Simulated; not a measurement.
# CdO: the cost of one run

Method: DFT PBE, scalar-relativistic, plane waves, PAW.

1 further run of the same task is left out (it didn't finish).

### Step 1. The structure to begin with

It takes space group P6_3/mmc (No. 194, hexagonal). Conventional cell: a = 3.361 Å, b = 3.361 Å, c = 5.537 Å, α = 90.00°, β = 90.00°, γ = 120.00°. Cd (site symmetry -3m) is surrounded by 6 O at 2.38 Å. O (site symmetry -6m2) is surrounded by 6 Cd at 2.38 Å.

Coordinates:

```
CELL_PARAMETERS angstrom
3.36069 0.00000 0.00000
-1.68035 2.91044 0.00000
0.00000 0.00000 5.53704
ATOMIC_POSITIONS crystal
Cd 0.00000 0.00000 0.00000
Cd 0.00000 0.00000 0.50000
O 0.33333 0.66667 0.75000
O 0.66667 0.33333 0.25000
```

A structure generator made this guess: close-packed anion layers stacked AB|A, with sites between them filled layer by layer (P6_3/mmc, No. 194). Lengths come from tabulated atomic sizes and are only a guess.

### Step 2. Probe: one point on a coarse mesh

File input.yaml:

```yaml
crystal:
  lattice:
    - [3.36069067, 0.0, 0.0]
    - [-1.68034533, 2.91044349, 0.0]
    - [0.0, 0.0, 5.53703909]
  atoms:
    - { symbol: Cd, position: [0.0, 0.0, 0.0] }
    - { symbol: Cd, position: [0.0, 0.0, 0.5] }
    - { symbol: O, position: [0.33333333, 0.66666667, 0.75] }
    - { symbol: O, position: [0.66666667, 0.33333333, 0.25] }
basis:
  ecutwfc: 420
kpoints:
  mp_grid: { grid: [6, 6, 4] }
hamiltonian:
  xc: pbe
scf:
  occupations: { method: gaussian, width: 0.1 }
  lower_state_search: "off"
output:
  forces: true
  stress: true
  eigenvalues: true
```

Started as:

```bash
> dft run input.yaml --threads 1 --pin off --max-ram 2560MiB --backend cpu --events-out ev --progress --plain --runs-dir out
```

**Question.** How long does this run take on 1 thread of Arm Neoverse V2, shared host, and how much memory does it need?

About 1.6 s, with a peak of 0.3 GiB.
